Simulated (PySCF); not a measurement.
# NiI5 (-3): ligand-field states

What do calculations give for the ligand-field states of NiI5 (-3)?

Programs: PySCF 2.14.0, with routines of our own; each step states its level. All values are computed. Atoms count from 0.

## Step 1: The system as given

6 atoms, charge -3, states of the metal's open shell are computed; geometry from: model geometry, bond lengths from ionic radii.

## Step 2: Ligand-field states: state-averaged CASSCF in water

What the job is given:

```
{"job": {"kind": "lf", "basis": {"metal": "x2c-TZVPall", "ligand": "x2c-SVPall"}, "nevpt": true, "solvent": "water"}, "charge": -3, "metal": "Ni", "open_shell": "d8"}
Ni     0.000000     0.000000     0.000000
I      0.000000     0.000000     2.690000
I      2.649133     0.000000    -0.467114
I     -2.649133     0.000000    -0.467114
I      0.000000     2.649133    -0.467114
I     -0.000000    -2.649133    -0.467114
```

Method: state-averaged CASSCF of the metal d shell, SC-NEVPT2 on the averaged canonical orbitals, state-interaction spin-orbit coupling.

Started as:

```
$ OMP_NUM_THREADS=1 python lf_run.py task.json out
```

The driver reads the jobs from task.json and runs them one after another.

Log:

```text
basis functions 228, electrons 296, active (8e, 5o)
stage 1: DIIS on the effective Fock matrix, level shift 0.30
cycle   1  E = -37066.5288702514  dE = -3.707e+04  max|g| = 4.612e+00
cycle   2  E = -37066.2732143118  dE =  2.557e-01  max|g| = 4.030e+00
cycle   3  E = -37061.6862517017  dE =  4.587e+00  max|g| = 6.701e+00
cycle   4  E = -37079.4826516495  dE = -1.780e+01  max|g| = 1.069e+00
cycle   5  E = -37079.3879283284  dE =  9.472e-02  max|g| = 6.595e-01
cycle   6  E = -37079.9447310465  dE = -5.568e-01  max|g| = 1.786e-01
cycle   7  E = -37079.8916726825  dE =  5.306e-02  max|g| = 1.338e-01
cycle   8  E = -37079.8011023346  dE =  9.057e-02  max|g| = 2.560e-01
cycle   9  E = -37079.6849115777  dE =  1.162e-01  max|g| = 4.132e-01
cycle  10  E = -37079.5355676465  dE =  1.493e-01  max|g| = 5.612e-01
cycle  11  E = -37079.4375773178  dE =  9.799e-02  max|g| = 6.458e-01
cycle  12  E = -37079.4447756848  dE = -7.198e-03  max|g| = 6.588e-01
cycle  13  E = -37079.5271932549  dE = -8.242e-02  max|g| = 5.456e-01
cycle  14  E = -37079.6395230483  dE = -1.123e-01  max|g| = 4.237e-01
cycle  15  E = -37079.7760767123  dE = -1.366e-01  max|g| = 2.469e-01
stage 2: quasi-Newton rotations from the point of smallest gradient
cycle  17  E = -37079.9607557888  dE = -6.908e-02  max|g| = 2.304e-01
cycle  18  E = -37080.0242113312  dE = -6.346e-02  max|g| = 1.163e-01
cycle  20  E = -37080.0593674805  dE = -3.516e-02  max|g| = 9.687e-02
cycle  21  E = -37080.0630002594  dE = -3.633e-03  max|g| = 3.300e-02
cycle  23  E = -37080.0644031569  dE = -1.403e-03  max|g| = 9.629e-03
cycle  24  E = -37080.0644720193  dE = -6.886e-05  max|g| = 2.346e-03
cycle  25  E = -37080.0644757913  dE = -3.772e-06  max|g| = 1.710e-03
cycle  26  E = -37080.0644772140  dE = -1.423e-06  max|g| = 2.499e-04
cycle  27  E = -37080.0644773142  dE = -1.001e-07  max|g| = 4.568e-05
cycle  28  E = -37080.0644773214  dE = -7.254e-09  max|g| = 1.537e-05
cycle  29  E = -37080.0644773225  dE = -1.011e-09  max|g| = 3.697e-06
converged average energy = -37080.0644773225

 mult deg   label        CASSCF/cm-1   NEVPT2/cm-1
   3   1   3B1                 0.0           0.0
   3   2   3E               1974.8        3673.1
   3   1   3B2              4383.0        8133.0
   3   1   3A2              4775.3        8561.4
   3   2   3E               5490.6       10123.4
   1   1   1A1             16253.1       13703.3
   1   1   1B1             16954.7       15437.1
   1   2   1E              18640.2       18775.3
   3   1   3A2             21085.2       20581.7
   1   1   1B2             20565.6       22461.8
   3   2   3E              23067.8       23573.9
   1   1   1A2             25229.4       24325.4
   1   1   1A1             26178.5       26409.7
   1   2   1E              27732.9       28599.2
   1   1   1B1             28608.1       30313.9
   1   1   1A1             29089.7       30802.3
   1   2   1E              29433.1       31391.6
   1   1   1B2             29799.2       31953.5
   1   1   1A1             63779.1       57784.7

spin-orbit levels / cm-1
      0.00  x1  3B1 0.96 3E 0.04
     33.61  x2  3B1 0.97
   3305.71  x1  3E 0.98
   3390.72  x1  3E 0.99
   3874.31  x2  3E 0.97
   4163.71  x1  3E 0.99
   4331.43  x1  3E 0.95 3B1 0.04
   8008.59  x1  3B2 0.90 3E 0.09
   8107.37  x2  3B2 0.81 3E 0.11 3A2 0.08
   8337.54  x1  3A2 0.81 3E 0.18
   8666.84  x2  3A2 0.83 3B2 0.12 3E 0.03
  10116.86  x1  3E 0.99
  10392.39  x1  3E 0.79 3A2 0.16 1A1 0.03
  10574.05  x1  3E 0.99
  10600.48  x2  3E 0.86 3A2 0.08 3B2 0.06
  10749.75  x1  3E 0.88 3B2 0.09
  13994.53  x1  1A1 0.95
  15694.99  x1  1B1 0.96
  18718.79  x2  1E 0.87 3A2 0.10
  20751.68  x1  3A2 0.98
  20975.05  x2  3A2 0.89 1E 0.11
  22023.81  x1  1B2 0.68 3E 0.32
  23523.42  x1  3E 0.99
  23841.55  x2  3E 0.98
  24047.93  x1  3E 0.98
  24049.29  x1  3E 1.00
  24119.24  x1  3E 0.68 1B2 0.32
  24526.33  x1  1A2 1.00
  26640.95  x1  1A1 0.99
  28805.53  x2  1E 1.00
```

Wall time 97 s (1 thread of Arm Neoverse V1, shared host); peak memory 0.77 GiB.

From this job:

```csv
quantity,value
spin-orbit constant ζ,607 cm⁻¹
```

Powder susceptibility:

```csv
T (K),χT (cm³ K/mol),μ(eff)
2,0.132,1.03
5,0.330,1.62
10,0.654,2.29
20,1.116,2.99
30,1.315,3.24
50,1.443,3.40
75,1.489,3.45
100,1.510,3.47
150,1.535,3.50
200,1.556,3.53
250,1.576,3.55
300,1.595,3.57
```

## Step 3: Ligand-field states: state-averaged CASSCF (apical angle at 90°) in water

What the job is given:

```
{"job": {"kind": "lf", "basis": {"metal": "x2c-TZVPall", "ligand": "x2c-SVPall"}, "nevpt": true, "solvent": "water", "reuse": true}, "charge": -3, "metal": "Ni", "open_shell": "d8"}
Ni     0.000000     0.000000     0.000000
I      0.000000     0.000000     2.690000
I      2.690000     0.000000     0.000000
I     -2.690000     0.000000     0.000000
I      0.000000     2.690000     0.000000
I     -0.000000    -2.690000     0.000000
```

With the program's defaults for keys left out, this is: state-averaged CASSCF of the metal d shell, SC-NEVPT2 on the averaged canonical orbitals, state-interaction spin-orbit coupling.

Log:

```text
basis functions 228, electrons 296, active (8e, 5o)
start from the orbitals of the previous structure
stage 1: DIIS on the effective Fock matrix, level shift 0.30
cycle   1  E = -37076.3749012201  dE = -3.708e+04  max|g| = 3.171e+00
cycle   2  E = -37079.4515313824  dE = -3.077e+00  max|g| = 7.640e-01
cycle   3  E = -37079.8962231559  dE = -4.447e-01  max|g| = 2.791e-01
cycle   4  E = -37079.7813161411  dE =  1.149e-01  max|g| = 3.160e-01
cycle   5  E = -37079.8269789332  dE = -4.566e-02  max|g| = 1.592e-01
cycle   6  E = -37079.9071865514  dE = -8.021e-02  max|g| = 1.330e-01
cycle   7  E = -37079.6961946752  dE =  2.110e-01  max|g| = 3.219e-01
cycle   8  E = -37079.6625762344  dE =  3.362e-02  max|g| = 3.487e-01
cycle   9  E = -37079.7276254009  dE = -6.505e-02  max|g| = 2.374e-01
cycle  10  E = -37079.8225370732  dE = -9.491e-02  max|g| = 1.591e-01
cycle  11  E = -37079.9005366582  dE = -7.800e-02  max|g| = 1.238e-01
cycle  12  E = -37079.9529538079  dE = -5.242e-02  max|g| = 7.830e-02
cycle  13  E = -37079.8520358044  dE =  1.009e-01  max|g| = 1.373e-01
cycle  14  E = -37079.7946628892  dE =  5.737e-02  max|g| = 1.968e-01
cycle  15  E = -37079.5713712196  dE =  2.233e-01  max|g| = 4.375e-01
stage 2: quasi-Newton rotations from the point of smallest gradient
cycle  17  E = -37080.0338709195  dE = -8.092e-02  max|g| = 6.852e-02
cycle  19  E = -37080.0380241123  dE = -4.153e-03  max|g| = 2.376e-02
cycle  20  E = -37080.0395731006  dE = -1.549e-03  max|g| = 6.996e-03
cycle  21  E = -37080.0397025272  dE = -1.294e-04  max|g| = 3.499e-03
cycle  22  E = -37080.0397144604  dE = -1.193e-05  max|g| = 6.191e-04
cycle  23  E = -37080.0397155559  dE = -1.096e-06  max|g| = 2.682e-04
cycle  24  E = -37080.0397156951  dE = -1.392e-07  max|g| = 9.534e-05
cycle  25  E = -37080.0397157143  dE = -1.917e-08  max|g| = 4.666e-05
cycle  26  E = -37080.0397157160  dE = -1.681e-09  max|g| = 1.385e-05
cycle  27  E = -37080.0397157162  dE = -2.183e-10  max|g| = 5.659e-06
converged average energy = -37080.0397157162

 mult deg   label        CASSCF/cm-1   NEVPT2/cm-1
   3   1   3B1                 0.0           0.0
   3   2   3E               2483.3        4763.9
   3   1   3B2              4526.1        8384.6
   3   1   3A2              5522.8        9947.1
   3   2   3E               6108.2       11328.8
   1   1   1A1             16327.9       13939.4
   1   1   1B1             17052.3       15533.6
   1   2   1E              19196.9       19915.9
   3   1   3A2             21509.5       21678.8
   1   1   1B2             20936.2       23110.2
   3   2   3E              23609.3       24593.3
   1   1   1A2             25343.4       24821.5
   1   1   1A1             26281.0       26664.4
   1   2   1E              28278.6       29629.4
   1   1   1A1             29583.6       31785.7
   1   1   1B1             29542.5       32184.9
   1   2   1E              30023.6       32573.5
   1   1   1B2             30599.0       33513.4
   1   1   1A1             64326.4       58945.7

spin-orbit levels / cm-1
      0.00  x1  3B1 0.97
     22.42  x2  3B1 0.98
   4374.61  x1  3E 0.98
   4460.33  x1  3E 0.99
   4916.93  x2  3E 0.98
   5209.87  x1  3E 0.99
   5351.79  x1  3E 0.97
   8297.81  x1  3B2 0.94 3E 0.05
   8416.21  x2  3B2 0.94 3E 0.04
   9648.29  x1  3A2 0.78 3E 0.20
   9955.04  x2  3A2 0.89 3E 0.09
  11284.89  x1  3E 0.99
  11538.70  x1  3E 0.76 3A2 0.17 1A1 0.06
  11748.87  x1  3E 0.99
  11750.75  x2  3E 0.86 3A2 0.10 3B2 0.03
  11836.53  x1  3E 0.91 3B2 0.05 1B1 0.03
  14272.74  x1  1A1 0.92 3A2 0.04 3E 0.03
  15793.34  x1  1B1 0.96
  19813.28  x2  1E 0.87 3A2 0.11
  21806.49  x1  3A2 0.98
  22050.24  x2  3A2 0.89 1E 0.11
  22741.44  x1  1B2 0.75 3E 0.25
  24504.58  x1  3E 0.99
  24830.71  x2  3E 0.98
  24986.67  x1  1A2 0.91 3E 0.09
  25008.16  x1  3E 0.75 1B2 0.25
  25025.46  x1  3E 0.97
  25039.54  x1  3E 0.91 1A2 0.09
  26874.66  x1  1A1 0.98
  29804.58  x2  1E 1.00
```

Run time: 82 s. Hardware: 1 thread of Arm Neoverse V1, shared host; peak memory 0.76 GiB.

Key values:

```csv
quantity,value
spin-orbit constant ζ,609 cm⁻¹
```

Powder susceptibility:

```csv
T (K),χT (cm³ K/mol),μ(eff)
2,0.182,1.21
20,1.224,3.13
100,1.424,3.38
300,1.492,3.45
```

## Step 4: Ligand-field states: state-averaged CASSCF (apical angle at 95°) in water

What the job is given:

```
{"job": {"kind": "lf", "basis": {"metal": "x2c-TZVPall", "ligand": "x2c-SVPall"}, "nevpt": true, "solvent": "water", "reuse": true}, "charge": -3, "metal": "Ni", "open_shell": "d8"}
Ni     0.000000     0.000000     0.000000
I      0.000000     0.000000     2.690000
I      2.679764     0.000000    -0.234449
I     -2.679764     0.000000    -0.234449
I      0.000000     2.679764    -0.234449
I     -0.000000    -2.679764    -0.234449
```

With the program's defaults for keys left out, this is: state-averaged CASSCF of the metal d shell, SC-NEVPT2 on the averaged canonical orbitals, state-interaction spin-orbit coupling.

Log:

```text
basis functions 228, electrons 296, active (8e, 5o)
start from the orbitals of the previous structure
stage 1: DIIS on the effective Fock matrix, level shift 0.30
cycle   1  E = -37078.6018798358  dE = -3.708e+04  max|g| = 1.612e+00
cycle   2  E = -37079.8053454666  dE = -1.203e+00  max|g| = 4.565e-01
cycle   3  E = -37079.9857099830  dE = -1.804e-01  max|g| = 2.058e-01
cycle   4  E = -37079.7417798249  dE =  2.439e-01  max|g| = 3.673e-01
cycle   5  E = -37079.6748102143  dE =  6.697e-02  max|g| = 3.040e-01
cycle   6  E = -37079.6790216286  dE = -4.211e-03  max|g| = 2.773e-01
cycle   7  E = -37079.7214353951  dE = -4.241e-02  max|g| = 1.611e-01
cycle   8  E = -37079.7814118624  dE = -5.998e-02  max|g| = 1.303e-01
cycle   9  E = -37079.8324671582  dE = -5.106e-02  max|g| = 1.019e-01
cycle  10  E = -37079.8701325122  dE = -3.767e-02  max|g| = 6.754e-02
...
cycle  37  E = -37080.0001532743  dE = -6.166e-02  max|g| = 1.011e-01
cycle  38  E = -37080.0388245742  dE = -3.867e-02  max|g| = 5.746e-02
cycle  40  E = -37080.0563149199  dE = -1.749e-02  max|g| = 2.395e-02
cycle  41  E = -37080.0573415259  dE = -1.027e-03  max|g| = 6.668e-03
cycle  42  E = -37080.0574473447  dE = -1.058e-04  max|g| = 4.526e-03
cycle  43  E = -37080.0574622991  dE = -1.495e-05  max|g| = 3.730e-03
cycle  44  E = -37080.0574677122  dE = -5.413e-06  max|g| = 7.358e-04
cycle  45  E = -37080.0574682347  dE = -5.225e-07  max|g| = 1.686e-04
cycle  46  E = -37080.0574682992  dE = -6.446e-08  max|g| = 6.924e-05
cycle  47  E = -37080.0574683079  dE = -8.760e-09  max|g| = 2.389e-05
cycle  48  E = -37080.0574683087  dE = -7.130e-10  max|g| = 7.168e-06
converged average energy = -37080.0574683087

 mult deg   label        CASSCF/cm-1   NEVPT2/cm-1
   3   1   3B1                 0.0           0.0
   3   2   3E               2253.6        4251.6
   3   1   3B2              4478.7        8283.6
   3   1   3A2              5199.3        9312.4
   3   2   3E               5845.8       10784.1
   1   1   1A1             16285.3       13795.7
   1   1   1B1             17019.1       15498.3
   1   2   1E              18949.1       19379.8
   3   1   3A2             21309.9       21146.1
   1   1   1B2             20797.8       22847.3
   3   2   3E              23390.8       24154.3
   1   1   1A2             25270.4       24537.9
   1   1   1A1             26237.3       26559.9
   1   2   1E              28054.1       29192.6
   1   1   1A1             29388.6       31352.7
   1   1   1B1             29144.4       31353.2
   1   2   1E              29779.9       32039.5
   1   1   1B2             30259.9       32812.6
   1   1   1A1             64098.8       58430.2

spin-orbit levels / cm-1
      0.00  x1  3B1 0.97
     27.11  x2  3B1 0.98
   3870.06  x1  3E 0.98
   3954.91  x1  3E 0.99
   4424.52  x2  3E 0.97
   4718.50  x1  3E 0.99
   4870.40  x1  3E 0.96
   8181.60  x1  3B2 0.92 3E 0.07
   8300.78  x2  3B2 0.92 3E 0.06
   9047.63  x1  3A2 0.80 3E 0.19
   9353.32  x2  3A2 0.89 3E 0.07 3B2 0.04
  10757.03  x1  3E 0.99
  11021.42  x1  3E 0.78 3A2 0.16 1A1 0.05
  11214.91  x1  3E 0.99
  11225.88  x2  3E 0.86 3A2 0.09 3B2 0.04
  11340.70  x1  3E 0.90 3B2 0.07
  14106.43  x1  1A1 0.93
  15754.21  x1  1B1 0.96
  19295.74  x2  1E 0.87 3A2 0.11
  21291.71  x1  3A2 0.98
  21528.00  x2  3A2 0.89 1E 0.11
  22446.08  x1  1B2 0.72 3E 0.28
  24080.98  x1  3E 0.99
  24402.73  x1  3E 0.98
  24402.75  x1  3E 0.98
  24603.27  x1  3E 0.98
  24607.87  x1  3E 0.98
  24626.44  x1  3E 0.72 1B2 0.28
  24722.06  x1  1A2 0.98
  26777.91  x1  1A1 0.99
```

Wall time 2.2 min (1 thread of Arm Neoverse V1, shared host); peak memory 0.81 GiB.

From this job:

```csv
quantity,value
spin-orbit constant ζ,608 cm⁻¹
```

Powder susceptibility:

```csv
T (K),χT (cm³ K/mol),μ(eff)
2,0.156,1.12
20,1.182,3.08
100,1.459,3.42
300,1.534,3.50
```

(Part 1 of 2 ends here.)
